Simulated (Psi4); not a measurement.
# WCl4O (SMILES O=[W](Cl)(Cl)(Cl)Cl) at wB97M-V/def2-SVP (core potential)

What is the energy change on altering one bond length of WCl4O at wB97M-V/def2-SVP (core potential)? 

Program for the calculation: Psi4 1.11.

2 further runs of the same task are left out: 2 set aside as unsound or not needed.

## (1) Starting point

WCl4O has 6 atoms, charge 0, and is taken as a singlet. As SMILES, `O=[W](Cl)(Cl)(Cl)Cl`. Geometry: relaxed at PBE0-D4/def2-TZVP.

Bond lengths: O1–W2 1.668 Å, W2–Cl3 2.287 Å, W2–Cl4 2.287 Å, W2–Cl5 2.287 Å, W2–Cl6 2.287 Å. Angles: O1–W2–Cl3 104.0°, O1–W2–Cl4 103.9°, O1–W2–Cl5 103.9°, O1–W2–Cl6 103.9°, Cl3–W2–Cl4 152.1°, Cl3–W2–Cl5 86.7°, Cl3–W2–Cl6 86.7°, Cl4–W2–Cl5 86.7°, Cl4–W2–Cl6 86.7°, Cl5–W2–Cl6 152.1°.

## (2) A single-point energy at wB97M-V/def2-SVP (core potential)

Contents of input.in:

```
memory 2200 MB

molecule molecule1 {
  O
  W 1 1.667528
  Cl 2 2.287223 1 103.95069
  Cl 2 2.287233 1 103.94986 3 -179.9998
  Cl 2 2.287237 1 103.94195 4 -89.99998
  Cl 2 2.287241 1 103.94264 5 179.99978
  symmetry c1
}

set {
  basis def2-SVP
  puream true
  e_convergence 1e-09
  d_convergence 1e-08
  scf_type pk
  dft_radial_points 99
  dft_spherical_points 590
}

result, w = energy("wb97m-v", return_wfn=True)
```

Run with:

```sh
$ psi4 input.in input.out -n 1
```

input.out:

```text
[...]
    !!!  WARNING: ECP capability is in beta. Please check occupations closely.  !!!
[...]
  Running in c1 symmetry.
[...]
  Nuclear repulsion =  611.276170207687755
[...]
  Multiplicity = 1
[...]
  Nalpha       = 45
  Nbeta        = 45
[...]
    Number of basis functions: 118
[...]
   @RKS iter   1: -1981.85770101929097   -1.47038e-01   9.68712e-03 DIIS/ADIIS
[...]
   @RKS iter  14: -1982.51298636622141   -4.75211e-11   9.31238e-09 DIIS
[...]
    Orbital Energies [Eh]
    ---------------------
    Doubly Occupied:
       1A   -101.871220     2A   -101.871204     3A   -101.871193
       4A   -101.871185     5A    -19.448447     6A     -9.672692
       7A     -9.672684     8A     -9.672677     9A     -9.672674
      10A     -7.381271    11A     -7.381247    12A     -7.381239
      13A     -7.381233    14A     -7.376931    15A     -7.376919
      16A     -7.376912    17A     -7.376907    18A     -7.376898
      19A     -7.376894    20A     -7.376890    21A     -7.376887
      22A     -3.288351    23A     -1.939090    24A     -1.919667
      25A     -1.919666    26A     -1.113207    27A     -0.984296
      28A     -0.959615    29A     -0.953633    30A     -0.953625
      31A     -0.590076    32A     -0.588697    33A     -0.588696
      34A     -0.564671    35A     -0.559969    36A     -0.548416
[...]
  @RKS Final Energy: -1982.51298636622141
   => Energetics <=
    Nuclear Repulsion Energy =            611.2761702076877555
    One-Electron Energy =               -3974.8309853089094759
    Two-Electron Energy =                1479.0373602624774776
    DFT Exchange-Correlation Energy =     -98.3511146369632598
    Empirical Dispersion Energy =           0.0000000000000000
    VV10 Nonlocal Energy =                  0.3555831094860634
    Total Energy =                      -1982.5129863662214120
[...]
 Multipole Moments:
 ------------------------------------------------------------------------------------
     Multipole            Electronic (a.u.)      Nuclear  (a.u.)        Total (a.u.)
 ------------------------------------------------------------------------------------
 L = 1.  Multiply by 2.5417464519 to convert [e a0] to [Debye]
 Dipole X            :          0.0000889           -0.0000730            0.0000159
 Dipole Y            :         -0.0004129            0.0003834           -0.0000296
 Dipole Z            :        -20.1698750           20.3854505            0.2155755
 Magnitude           :                                                    0.2155755
[...]
```

Wall time 2 min (1 thread of AMD EPYC 7R43 (Zen 3), shared host); peak memory 0.88 GiB.

## (3) The distorted shape at the same level

Contents of calc.in:

```
memory 2.2 GB

molecule mol {
  0 1
  O     -0.011481    -1.995905     0.213065
  W     -0.000510    -0.089070     0.009510
  Cl     1.915280     0.567920     1.072290
  Cl    -1.910010     0.350500    -1.170330
  Cl     1.129180     0.249450    -1.950250
  Cl    -1.123900     0.668360     1.852270
  symmetry c1
  no_reorient
  no_com
}

set {
  reference            rks
  puream               true
  e_convergence        1e-09
  d_convergence        1e-08
  scf_type             pk
  dft_radial_points    99
  dft_spherical_points 590
}

energy('wb97m-v/def2-SVP')
```

Run with:

```sh
$ psi4 -i calc.in -o calc.out -n 1
```

calc.out:

```text
[...]
    !!!  WARNING: ECP capability is in beta. Please check occupations closely.  !!!
[...]
  Running in c1 symmetry.
[...]
  Nuclear repulsion =  601.623361978275398
[...]
  Multiplicity = 1
[...]
  Nalpha       = 45
  Nbeta        = 45
[...]
    Number of basis functions: 118
[...]
   @RKS iter   1: -1981.60094672861942   -1.83715e-01   1.07513e-02 ADIIS/DIIS
[...]
   @RKS iter  17: -1982.46070512426536   -1.34150e-11   8.51592e-09 DIIS
[...]
    Orbital Energies [Eh]
    ---------------------
    Doubly Occupied:
       1A   -101.881579     2A   -101.881563     3A   -101.881552
       4A   -101.881544     5A    -19.423411     6A     -9.682713
       7A     -9.682706     8A     -9.682698     9A     -9.682694
      10A     -7.391285    11A     -7.391261    12A     -7.391253
      13A     -7.391246    14A     -7.387113    15A     -7.387110
      16A     -7.387105    17A     -7.387102    18A     -7.386816
      19A     -7.386804    20A     -7.386796    21A     -7.386792
      22A     -3.297012    23A     -1.928906    24A     -1.928905
      25A     -1.922207    26A     -1.056691    27A     -0.992127
      28A     -0.967740    29A     -0.961636    30A     -0.961626
      31A     -0.576118    32A     -0.572248    33A     -0.555559
      34A     -0.543385    35A     -0.543380    36A     -0.529844
[...]
  @RKS Final Energy: -1982.46070512426536
   => Energetics <=
    Nuclear Repulsion Energy =            601.6233619782753976
    One-Electron Energy =               -3955.4087469645537567
    Two-Electron Energy =                1469.2018274111105711
    DFT Exchange-Correlation Energy =     -98.2331757802945447
    Empirical Dispersion Energy =           0.0000000000000000
    VV10 Nonlocal Energy =                  0.3560282311971798
    Total Energy =                      -1982.4607051242653597
[...]
 Multipole Moments:
 ------------------------------------------------------------------------------------
     Multipole            Electronic (a.u.)      Nuclear  (a.u.)        Total (a.u.)
 ------------------------------------------------------------------------------------
 L = 1.  Multiply by 2.5417464519 to convert [e a0] to [Debye]
 Dipole X            :         -0.1476843            0.1518622            0.0041779
 Dipole Y            :        -25.7387516           26.4593594            0.7206078
 Dipole Z            :          2.7476134           -2.8245358           -0.0769224
 Magnitude           :                                                    0.7247138
[...]
```

Wall time 2.3 min (1 thread of AMD EPYC 7R43 (Zen 3), shared host); peak memory 0.89 GiB.

## (4) Summary of results

Level: wB97M-V/def2-SVP (core potential).

| quantity | value |
| --- | --- |
| first shape: total energy | -1982.51299 Eh |
| first shape: dipole moment | 0.55 D |
| first shape: HOMO energy | -11.12 eV |
| first shape: LUMO energy | -3.05 eV |
| first shape: HOMO–LUMO gap | 8.08 eV |
| distorted shape: total energy | -1982.46071 Eh |
| distorted shape: dipole moment | 1.84 D |
| distorted shape: HOMO energy | -11.34 eV |
| distorted shape: LUMO energy | -3.24 eV |
| distorted shape: HOMO–LUMO gap | 8.10 eV |
| energy change with the O1–W2 bond stretched from 1.668 to 1.918 Å | 1.423 eV |

With the O1–W2 bond stretched from 1.668 to 1.918 Å the energy rises by 1.42 eV (33 kcal/mol). The first shape isn't relaxed at this level, so the change isn't measured from a minimum.
